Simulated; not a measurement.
# K3C: one candidate structure

Where does K3C go from the start given, anti-BiF3 (D0_3) type (Fm-3m, No. 225)?

Program: an electronic-structure code. Level of theory: DFT PBE, scalar-relativistic, plane waves, PAW. These are calculated values, not measurements.

3 further runs of the same task are left out: 1 that didn't finish, 2 set aside as unsound or not needed.

## 1. The system as given

The structure is cubic, space group Fm-3m (No. 225). Conventional cell: a = 8.128 Å, b = 8.128 Å, c = 8.128 Å, α = 90.00°, β = 90.00°, γ = 90.00°. Around K (site symmetry m-3m) lie 8 K at 3.52 Å. Around K (site symmetry -43m) lie 4 K at 3.52 Å and 4 C at 3.52 Å. C (site symmetry m-3m) has 8 K at 3.52 Å as nearest neighbours.

Structure file:

```
CELL_PARAMETERS angstrom
0.00000 4.06395 4.06395
4.06395 0.00000 4.06395
4.06395 4.06395 0.00000
ATOMIC_POSITIONS crystal
K 0.50000 0.50000 0.50000
K 0.25000 0.25000 0.25000
K 0.75000 0.75000 0.75000
C 0.00000 0.00000 0.00000
```

This is candidate A: anti-BiF3 (D0_3) type (Fm-3m, No. 225).

## 2. A first look at the start (candidate A)

input.yaml

```yaml
crystal:
  lattice:
    - [0.0, 4.0639467827, 4.0639467827]
    - [4.0639467827, 0.0, 4.0639467827]
    - [4.0639467827, 4.0639467827, 0.0]
  atoms:
    - { symbol: K, position: [0.5, 0.5, 0.5] }
    - { symbol: K, position: [0.25, 0.25, 0.25] }
    - { symbol: K, position: [0.75, 0.75, 0.75] }
    - { symbol: C, position: [0.0, 0.0, 0.0] }
basis:
  ecutwfc: 420
kpoints:
  mp_grid: { grid: [4, 4, 4] }
hamiltonian:
  xc: pbe
scf:
  occupations: { method: gaussian, width: 0.1 }
  lower_state_search: "off"
output:
  forces: true
  stress: true
  eigenvalues: true
```

The run is started by

```console
> dft run input.yaml --threads 1 --pin off --max-ram 2560MiB --backend cpu --events-out ev --progress --plain --runs-dir out
```

The log of the run (excerpt; [...] marks lines left out):

```text
[...]
SCF converged after 8 iterations
Free energy (F): -4858.850959 eV
[...]
E sigma→0 (E₀):  -4858.819406 eV
Entropy (-TS):   -0.063107 eV (-15.777 meV/atom)
Fermi energy:    4.155798 eV
[...]
--- Forces (eV/Å), atoms counted from 1 ---
  atom   1  K      0.00000000    -0.00000000     0.00000000
  atom   2  K      0.00000000     0.00000000     0.00000000
  atom   3  K      0.00000000     0.00000000     0.00000000
  atom   4  C     -0.00000000    -0.00000000    -0.00000000
[...]
--- Stress (GPa, compression-positive) ---
       -0.700432      -0.000000       0.000000
        0.000000      -0.700432       0.000000
        0.000000       0.000000      -0.700432
  P = ⅓ Tr σ = -0.7004 GPa (-7.004 kbar)
--- Band table (eV; the first three rows and the last of 8) ---
  k-point 0: bands = ["-28.2196", "-27.2788", "-27.2562", "-11.7461", "-11.7461", "-11.7461", "-10.8424", "-10.8424", "-10.8424", "-10.6950", "-10.6950", "-10.6950", "-3.5142", "3.6460", "4.1726", "4.1726", "4.1726", "6.5860", "6.5860", "7.5819"]
[...]
```

Wall time 1.9 s (1 thread of Intel Xeon Platinum 8259CL at 2.50GHz (Skylake/Cascade Lake), shared host); peak memory 0.4 GiB.

The probe gives pressure -0.7 GPa, largest force 0.00 eV/Å, gap on this mesh none (metal). The gap decides the next run's mesh: 10×10×10 points.

## 3. Relaxing cell and atoms (candidate A)

input.yaml

```yaml
crystal:
  lattice:
    - [0.0, 4.0639467827, 4.0639467827]
    - [4.0639467827, 0.0, 4.0639467827]
    - [4.0639467827, 4.0639467827, 0.0]
  atoms:
    - { symbol: K, position: [0.5, 0.5, 0.5] }
    - { symbol: K, position: [0.25, 0.25, 0.25] }
    - { symbol: K, position: [0.75, 0.75, 0.75] }
    - { symbol: C, position: [0.0, 0.0, 0.0], spin: 1.15 }
basis:
  ecutwfc: 420
kpoints:
  mp_grid: { grid: [10, 10, 10] }
hamiltonian:
  xc: pbe
scf:
  occupations: { method: gaussian, width: 0.1 }
output:
  forces: true
  stress: true
  eigenvalues: true
  populations: true
  write_density: true
  write_potential: true
  elf: true
  volumetric_format: npy
magnetization:
  spin_polarized: true
relax:
  adjacent_minimum: "off"
  f_tol: 0.01
  max_steps: 80
  cell: { stress_tol: 0.05 }
```

The run is started by

```console
> dft run input.yaml --threads 1 --pin off --max-ram 2560MiB --backend cpu --events-out ev --progress --plain --runs-dir out
```

The log of the run:

```text
Warning: RAYON_NUM_THREADS=1 ignored (pool sized by the plan → 1); use --threads N
Engine: dft, x86_64-unknown-linux-gnu
Pseudopotentials: kind: paw
Pseudopotential: K, paw, valence charge 9, recommended cutoff 420 eV (normal), K.paw
Pseudopotential: C, paw, valence charge 4, recommended cutoff 420 eV (normal), C.paw
Functional definition: PBE
  parameter kappa = 0.804
  parameter beta = 0.06672455060314922
  exchange = pbe_x(kappa = kappa, mu = beta*pi^2/3)
  correlation = pbe_c(beta = beta)
Crystal: 4 atoms, lattice volume = 134.238 Å³
Basis set: ecut = 420 eV, 2685 PW (Γ), exchange–correlation on 80×80×80 points (8 copies of the dense FFT grid, shifted against one another)
Bands: 21, of which v1, the nominal top of the filled ones, is band 16 counted from 1 (15 counted from 0)
Symmetry: 48 space group operations
Space group: Fm-3m (ITA 225), of the structure as read, at distance tolerance 5.1e-5 Å
Magnetic group: BNS 225.116 (UNI 1618), of the structure as read, at distance tolerance 5.1e-5 Å
k-points: 47 of 1000
Non-local potential: K, projectors of the file, l = 0: 3, l = 1: 2, l = 2: 2
Non-local potential: C, projectors of the file, l = 0: 2, l = 1: 2, l = 2: 1
PAW form: soft (Blöchl's): semilocal exchange-correlation on the pseudo side does not see the compensation charge
PAW one-centre angular grid: K, 110 points (default); XC on 64 Gauss nodes
PAW one-centre angular grid: C, 110 points (default); XC on 64 Gauss nodes
Initial density: superposition of atomic densities (chi_scale 0.1, normalization cell, long waves kept (reshape's long-wave potential 0.01 eV rms))
Starting moments: Σ|m| = 1.15 μB on 1 of 4 sites
Initial wavefunctions: pseudopotential atomic-orbital guess
Functional: x = pbe(κ = 0.804, μ = 0.2195149727645171), c = pbe(β = 0.06672455060314922)
iter 1 solved again at ethr=1.34e-3 eV; its pass at ethr=3.10e-3 eV (dr2=4.17e-1 eV) is discarded
SCF iter   1: F=—  HF=-4859.045047 eV  |F-HF|=—  |Δ(HF+E_count)|=         —  Δρ=1.14e-2 (↑1.14e-2 ↓6.53e-3)  dr2=4.34e-1  dr2_m=1.13e-2  M=1.067 μB ∫|m|=1.274 μB  β_m=0.30  ethr=1.34e-3  ⟨swp⟩=1.0  Hψ=12061  notcnv=0
preconditioner: auto → Kerker (q_TF=auto, 2.137 Å⁻¹)  [metal: Δε(μ)=0.008 eV  Ē_g=4.087 eV  σ=0.100 eV  W_gap=0.04  n_scr=14 (ndim 8)  ℏωp=7.9 eV  f_vac=0.000  D(μ)=5.46/eV (n_scr^D=58)]
spin=Collinear: Kerker preconditioning applied to the charge; magnetization (m = ρ↑ − ρ↓) channel mixes plain (no charge-response kernel on spin).
SCF iter   2: F=—  HF=-4859.013326 eV  |F-HF|=—  |Δ(HF+E_count)|=   3.17e-2  Δρ=6.67e-3 (↑6.67e-3 ↓3.84e-3)  dr2=1.84e-1  dr2_m=4.66e-3  M=1.057 μB ∫|m|=1.287 μB  β_m=0.30  ethr=1.34e-3  ⟨swp⟩=2.0  Hψ=2486  notcnv=0  defer=1
SCF iter   3: F=—  HF=-4859.014661 eV  |F-HF|=—  |Δ(HF+E_count)|=   1.33e-3  Δρ=3.93e-3 (↑3.93e-3 ↓2.37e-3)  dr2=1.23e-1  dr2_m=2.02e-3  M=1.051 μB ∫|m|=1.295 μB  β_m=1.00  ethr=5.95e-4  ⟨swp⟩=2.0  Hψ=2345  notcnv=0  defer=1
SCF iter   4: F=—  HF=-4859.008047 eV  |F-HF|=—  |Δ(HF+E_count)|=   6.61e-3  Δρ=1.06e-3 (↑1.06e-3 ↓9.12e-4)  dr2=6.59e-3  dr2_m=5.11e-5  M=1.049 μB ∫|m|=1.308 μB  β_m=1.00  ethr=3.97e-4  ⟨swp⟩=2.3  Hψ=2836  notcnv=0  defer=11
SCF iter   5: F=—  HF=-4859.009829 eV  |F-HF|=—  |Δ(HF+E_count)|=   1.78e-3  Δρ=7.36e-4 (↑7.36e-4 ↓7.07e-4)  dr2=3.57e-3  dr2_m=4.46e-6  M=1.049 μB ∫|m|=1.314 μB  β_m=1.00  ethr=2.12e-5  ⟨swp⟩=1.2  Hψ=2631  notcnv=0  defer=17
SCF iter   6: F=—  HF=-4859.011186 eV  |F-HF|=—  |Δ(HF+E_count)|=   1.36e-3  Δρ=2.74e-4 (↑2.74e-4 ↓2.61e-4)  dr2=4.38e-4  dr2_m=4.32e-7  M=1.049 μB ∫|m|=1.316 μB  β_m=1.00  ethr=1.15e-5  ⟨swp⟩=2.0  Hψ=3070  notcnv=0  defer=17
SCF iter   7: F=—  HF=-4859.011342 eV  |F-HF|=—  |Δ(HF+E_count)|=   1.56e-4  Δρ=1.74e-4 (↑1.74e-4 ↓1.70e-4)  dr2=2.04e-4  dr2_m=4.45e-7  M=1.049 μB ∫|m|=1.317 μB  β_m=0.30  ethr=1.41e-6  ⟨swp⟩=1.7  Hψ=2021  notcnv=0  defer=17
Mixer restart at iter 7: flushing history
spin-set hold released at iteration 7 (site moments contracting): the magnetisation degrees of freedom join the quasi-Newton model from the next iteration; the mixer history was flushed
SCF iter   8: F=—  HF=-4859.011429 eV  |F-HF|=—  |Δ(HF+E_count)|=   8.72e-5  Δρ=1.32e-4 (↑1.32e-4 ↓1.29e-4)  dr2=1.31e-4  dr2_m=5.11e-7  M=1.049 μB ∫|m|=1.318 μB  β_m=0.65  ethr=6.57e-7  ⟨swp⟩=1.0  Hψ=1892  notcnv=0  defer=17
SCF iter   9: F=—  HF=-4859.011525 eV  |F-HF|=—  |Δ(HF+E_count)|=   9.51e-5  Δρ=4.68e-5 (↑3.42e-5 ↓4.68e-5)  dr2=2.28e-5  dr2_m=2.98e-7  M=1.049 μB ∫|m|=1.320 μB  β_m=0.82  ethr=4.23e-7  ⟨swp⟩=2.7  Hψ=2699  notcnv=0  defer=17
SCF iter  10: F=—  HF=-4859.011525 eV  |F-HF|=—  |Δ(HF+E_count)|=   4.25e-7  Δρ=3.99e-5 (↑3.99e-5 ↓1.86e-5)  dr2=7.64e-6  dr2_m=2.47e-7  M=1.049 μB ∫|m|=1.321 μB  β_m=0.84  ethr=7.36e-8  ⟨swp⟩=2.0  Hψ=2251  notcnv=0  defer=17
SCF iter  11: F=—  HF=-4859.011524 eV  |F-HF|=—  |Δ(HF+E_count)|=   1.21e-6  Δρ=5.73e-6 (↑5.73e-6 ↓4.52e-6)  dr2=1.83e-7  dr2_m=9.01e-9  M=1.050 μB ∫|m|=1.322 μB  β_m=0.92  ethr=2.46e-8  ⟨swp⟩=2.3  Hψ=2575  notcnv=0  defer=17
SCF iter  12: F=—  HF=-4859.011524 eV  |F-HF|=—  |Δ(HF+E_count)|=   9.50e-8  Δρ=3.45e-6 (↑3.45e-6 ↓1.97e-6)  dr2=8.49e-8  dr2_m=1.45e-9  M=1.050 μB ∫|m|=1.322 μB  β_m=0.96  ethr=3.23e-10  ⟨swp⟩=11.7  Hψ=13164  notcnv=0
iter 13 did not close the SCF: its close was put off until two iterations running show no level that it waits for move by more than its bar (scf_convergence_deferred on its scf_iter line)
SCF iter  13: F=-4859.011524 eV  HF=-4859.011524 eV  |F-HF|=2.34e-10  |Δ(HF+E_count)|=   1.51e-8  Δρ=2.77e-7 (↑2.67e-7 ↓2.77e-7)  dr2=1.06e-9  dr2_m=6.22e-12  M=1.050 μB ∫|m|=1.322 μB  β_m=0.98  ethr=2.74e-10  ⟨swp⟩=6.7  Hψ=8969  notcnv=0
SCF iter  14: F=-4859.011524 eV  HF=-4859.011524 eV  |F-HF|=5.46e-11  |Δ(HF+E_count)|=  8.37e-11  Δρ=1.23e-7 (↑1.15e-7 ↓1.23e-7)  dr2=2.02e-10  dr2_m=3.20e-12  M=1.050 μB ∫|m|=1.322 μB  ethr=3.42e-12  ⟨swp⟩=4.0  Hψ=8093  notcnv=0
SCF 1 converged in 14 iterations: F = -4859.011524 eV  dr2 = 2.02e-10
relax step   1: F+E_penalty+E_count = -4859.01152390 eV  Δ(F+E_penalty+E_count) = +0.000e0 eV  max|allowed force component| = 1.619e-17 eV/Å  Δτ_max = 0.0000 Å  P = -0.457 GPa  Ω = 134.238 Å³  (14 SCF iters, dr2 threshold 1.00e-7 eV, accepted)
[... 16 lines left out ...]
relax step   2: F+E_penalty+E_count = -4859.01754789 eV  Δ(F+E_penalty+E_count) = -6.024e-3 eV  max|allowed force component| = 2.891e-17 eV/Å  Δτ_max = 0.0000 Å  P = -0.365 GPa  Ω = 132.077 Å³  energy of the carried Pulay correction = +4.768e-4 eV  (6 SCF iters, dr2 threshold 4.00e-7 eV, accepted)
[... 17 lines left out ...]
relax step   3: F+E_penalty+E_count = -4859.02721431 eV  Δ(F+E_penalty+E_count) = -9.666e-3 eV  max|allowed force component| = 8.558e-17 eV/Å  Δτ_max = 0.0000 Å  P = +0.075 GPa  Ω = 124.169 Å³  energy of the carried Pulay correction = +2.291e-3 eV  (9 SCF iters, dr2 threshold 3.32e-7 eV, accepted)
[... 12 lines left out ...]
relax step   4: F+E_penalty+E_count = -4859.02717800 eV  Δ(F+E_penalty+E_count) = +3.631e-5 eV  max|allowed force component| = 4.279e-17 eV/Å  Δτ_max = 0.0000 Å  P = -0.008 GPa  Ω = 125.446 Å³  energy of the carried Pulay correction = +1.990e-3 eV  (6 SCF iters, dr2 threshold 1.40e-8 eV, accepted)
[... 12 lines left out ...]
relax step   5: F+E_penalty+E_count = -4859.02566627 eV  Δ(F+E_penalty+E_count) = +1.512e-3 eV  max|allowed force component| = 4.857e-17 eV/Å  Δτ_max = 0.0000 Å  P = -0.025 GPa  Ω = 125.446 Å³  stress off target by 2.46e-2 GPa  SCF on the basis re-selected at this cell (its energy is not comparable with the rows above)  (6 SCF iters)
basis re-selected at this cell: Δ(F+E_penalty+E_count) = +1.512e-3 eV, ΔP = -0.017 GPa vs the last step (what re-selecting the basis moved, of the pressure what is left beyond the Pulay correction that the steps carried, after the strain that the cell walked since its last selection, with what the two solves' SCF thresholds leave and, on support functions, any second-order correction that the steps lacked; it is no measure of the basis error at this ecutwfc). This SCF's stress stands 2.46e-2 GPa from its target on what of the cell is left free (relax.cell.stress_tol is 5.00e-2 GPa) and its largest allowed force component is 4.86e-17 eV/Å (relax.f_tol is 1.00e-2 eV/Å): within both
SCF converged after 6 iterations
Magnetization: 1.0301 μB (16.0151 up, 14.9849 down)
Absolute magnetization: 1.2379 μB (∫|ρ↑−ρ↓|, with the PAW one-centre terms)
Spin contamination: 0.0496 ħ² per cell (⟨S²⟩ above its minimum at these occupations)
Per-site moments (μB) at R_I (Å): [(-0.022563190711040227, 1.4193754188941468), (-0.0026191538090642582, 1.4193754188941468), (-0.002619153809064261, 1.4193754188941468), (0.9678619300695297, 1.4193754188941468)]
Free energy (F): -4859.025666 eV
Harris-Foulkes:  -4859.025666 eV  (|F-HF|=3.64e-12)
Internal energy: -4858.996463 eV  (E = F + TS)
E sigma→0 (E₀):  -4859.011065 eV
Entropy (-TS):   -0.029203 eV (-7.301 meV/atom)
Fermi energy:    4.960152 eV
--- Per-component energies (eV) ---
  E_band       = -339.040410
  E_kinetic    = 837.808775
  E_local      = -1844.330152  (includes V_loc(G=0)·N_el)
  E_nonlocal   = 66.723423
  E_hartree    = 620.461203
  E_xc         = -449.202305
  E_vxc        = -548.400131  (∫ρ·V_xc dr)
  E_paw        = -2443.466862  (= ΣΔE_a)
  E_vpaw       = -91.764702  (= ΣTr[D̂ρ^β])
  E_aug_tail   = -0.000006  (compensation charges beyond the density's cutoff)
  E_ewald      = -1646.990540
  E_smearing   = -0.029203  (= −TS)
  E_closure    = 0.000000  (closes the sum)
  Σ components = -4859.025666   (vs F -4859.025666, Δ=0.00e0)
--- Forces (eV/Å), atoms counted from 1 ---
  atom   1  K      0.00000000     0.00000000    -0.00000000
  atom   2  K      0.00000000     0.00000000     0.00000000
  atom   3  K     -0.00000000    -0.00000000    -0.00000000
  atom   4  C     -0.00000000     0.00000000    -0.00000000
  max |Σ_I F_I| component: 2.54e-17 eV/Å
--- Stress (GPa, compression-positive) ---
       -0.024631      -0.000000      -0.000000
       -0.000000      -0.024631      -0.000000
       -0.000000      -0.000000      -0.024631
  P = ⅓ Tr σ = -0.0246 GPa (-0.246 kbar)
--- Band table (eV; the first three rows and the last of 94) ---
  k-point 0 ↑: bands = ["-27.7649", "-26.7835", "-26.7548", "-11.3000", "-11.3000", "-11.3000", "-10.3632", "-10.3632", "-10.3632", "-10.1814", "-10.1814", "-10.1814", "-3.5574", "4.2263", "4.2263", "4.2263", "4.2591", "7.0149", "7.0149", "8.2079", "8.2079"]
  k-point 1 ↑: bands = ["-27.7644", "-26.7832", "-26.7557", "-11.3022", "-11.3022", "-11.3016", "-10.3580", "-10.3580", "-10.3531", "-10.1927", "-10.1844", "-10.1844", "-3.5454", "3.8362", "4.2179", "4.2179", "4.7546", "7.0941", "7.0941", "8.1165", "8.2086"]
  k-point 2 ↑: bands = ["-27.7632", "-26.7821", "-26.7582", "-11.3079", "-11.3079", "-11.3051", "-10.3439", "-10.3439", "-10.3273", "-10.2222", "-10.1931", "-10.1931", "-3.5147", "3.5567", "4.1979", "4.1979", "5.3215", "7.3132", "7.3132", "7.9390", "8.2173"]
  k-point 46 ↓: bands = ["-27.7691", "-26.7746", "-26.7707", "-11.3723", "-11.3405", "-11.3146", "-10.4071", "-10.3074", "-10.2647", "-10.2383", "-10.2007", "-10.1944", "-2.2467", "4.2653", "4.5845", "4.8621", "6.3333", "7.1987", "7.7897", "8.0230", "8.7112"]
--- Relaxed structure (4 steps of the walk, 4 accepted, 1 SCFs on fresh bases) ---
  F+E_penalty+E_count = -4859.02566627 eV   max|allowed force component| = 4.857e-17 eV/Å   (the final SCF, on the basis selected at the relaxed cell)
  cell:  # Å, volume = 125.4464 Å³
    - [1.0401724314028263e-33, 3.9732207523862955, 3.973220752386296]
    - [3.9732207523862955, 4.1559128143304665e-34, 3.973220752386296]
    - [3.9732207523862955, 3.9732207523862955, -9.008458523783374e-34]
  atoms:
    - { symbol: K, position: [0.5, 0.5, 0.4999999999999999] }
    - { symbol: K, position: [0.25, 0.25, 0.24999999999999994] }
    - { symbol: K, position: [0.7500000000000001, 0.7500000000000001, 0.7499999999999999] }
    - { symbol: C, position: [-1.931414959788392e-34, 3.049537613825634e-34, 2.1041932948493347e-34] }
--- Löwdin populations: 4 sites ---
  site symbol       q [e]    m [muB]
     0      K      8.4582    -0.0669
     1      K      8.5038    -0.0660
     2      K      8.5038    -0.0660
     3      C      5.2173     1.1923
  spilling = 0.010225 (of n_electrons = 31.000000)
```

It took 1.8 min on 1 thread of Intel Xeon Platinum 8259CL at 2.50GHz (Skylake/Cascade Lake), shared host; peak memory 0.58 GiB.

Step by step:

```csv
step,E - E(step 1) (eV/cell),largest force component (eV/Å),pressure (GPa),volume (Å³)
1,0.0000,0.0000,-0.46,134.24
2,-0.0060,0.0000,-0.36,132.08
3,-0.0157,0.0000,0.07,124.17
4,-0.0157,0.0000,-0.01,125.45
5,-0.0141,0.0000,-0.02,125.45
```

Step 1 is the start. Step 5 repeats the geometry before it on a plane-wave basis chosen anew for that cell, so its energy need not be comparable with the rows above.

Lengths and angles in the start's conventional setting:

|  | before | after | change |
| --- | --- | --- | --- |
| a (Å) | 8.128 | 7.946 | -2.2 % |
| b (Å) | 8.128 | 7.946 | -2.2 % |
| c (Å) | 8.128 | 7.946 | -2.2 % |
| volume (Å³/atom) | 33.56 | 31.36 | -6.5 % |
| shortest distance (Å) | 3.519 | 3.441 | -2.2 % |
| space group (0.01 Å) | Fm-3m | Fm-3m | same |

Forces and stress were held to the start's 48 operations: a distortion of lower symmetry was not tested.

Per atom:

```tsv
atom	moment in the atom's sphere (μB)	Löwdin electrons
K1	-0.02	8.46
K2	0.00	8.50
K3	0.00	8.50
C4	0.97	5.22
```

The Löwdin counts miss 0.32 of the 31 electrons, which the atomic orbitals do not span, so they are no charges.

The maps below are laid out on this run's own conventional cell (a, b, c = 7.946, 7.946, 7.946 Å).

Density in a lattice plane of the grid's cell (edges 7.95 and 7.95 Å, at 0.000 of the third edge), which holds K and C.

Ten even steps from ' ' (0.02 e/Å³) to '@' (4.16 e/Å³):
```
--::..              --##@@##--              ..::
....                  ::::::                  ..
                                                
                                                
                                                
                                                
                                                
::::                  ......                  ::
@@##--              ..::--::..              --##
@@@@==..            ..------..            ..==@@
@@##--              ..::--::..              --##
::::                  ......                  ::
                                                
                                                
                                                
                                                
                                                
....                  ::::::                  ..
--::..              --##@@##--              ..::
----..            ..==@@@@@@==..            ..--
```
Columns run along the first of these edges and rows up along the second, over one cell in 24 and 20 even steps from the bottom left corner. Atoms in the plane (fractional): K at (0.00, 0.50), K at (0.50, 1.00), C at (0.00, 0.00), C at (0.50, 0.50).

ELF in the same plane.

Ten even steps from '0' (0.04) to '9' (0.87):
```
689875200699999600257898
998754200269997200245789
877532100012321000123567
554310000000000000001345
222100000122222100000122
000000001345554310000000
321000123577876532100012
996200245789998754200279
999600257898689875200699
589710257995059975201798
999600257898689875200699
997200245789998754200269
321000123567877532100012
000000001345554310000000
222100000122222100000122
554310000000000000001345
876532100012321000123577
998754200279996200245789
689875200699999600257898
059975201798589710257995
```
Columns run along the first of these edges and rows up along the second, over one cell in 24 and 20 even steps from the bottom left corner. Atoms in the plane (fractional): K at (0.00, 0.50), K at (0.50, 1.00), C at (0.00, 0.00), C at (0.50, 0.50).

Both are smooth fields of the valence electrons: close to the nuclei they are not physical.

Spin density (up less down) in a lattice plane of the grid's cell (edges 7.95 and 7.95 Å, at 0.000 of the third edge), which holds K and C.

Ten even steps from ' ' (-0.01 e/Å³) to '@' (0.47 e/Å³):
```
##++::..                                  ..::++
::::..                                      ..::
                                                
                                                
                                                
                                                
                                                
                    ..::::::..                  
                  ..::++##++::..                
                  ..--%%@@%%--..                
                  ..::++##++::..                
                    ..::::::..                  
                                                
                                                
                                                
                                                
                                                
::::..                                      ..::
##++::..                                  ..::++
@@%%--..                                  ..--%%
```
Columns run along the first of these edges and rows up along the second, over one cell in 24 and 20 even steps from the bottom left corner. Atoms in the plane (fractional): K at (0.00, 0.50), K at (0.50, 1.00), C at (0.00, 0.00), C at (0.50, 0.50).

Maxima of ELF outside the ion cores: 0.84 in the shell around C, 0.8 Å from C.

(Part 1 of 3 ends here.)
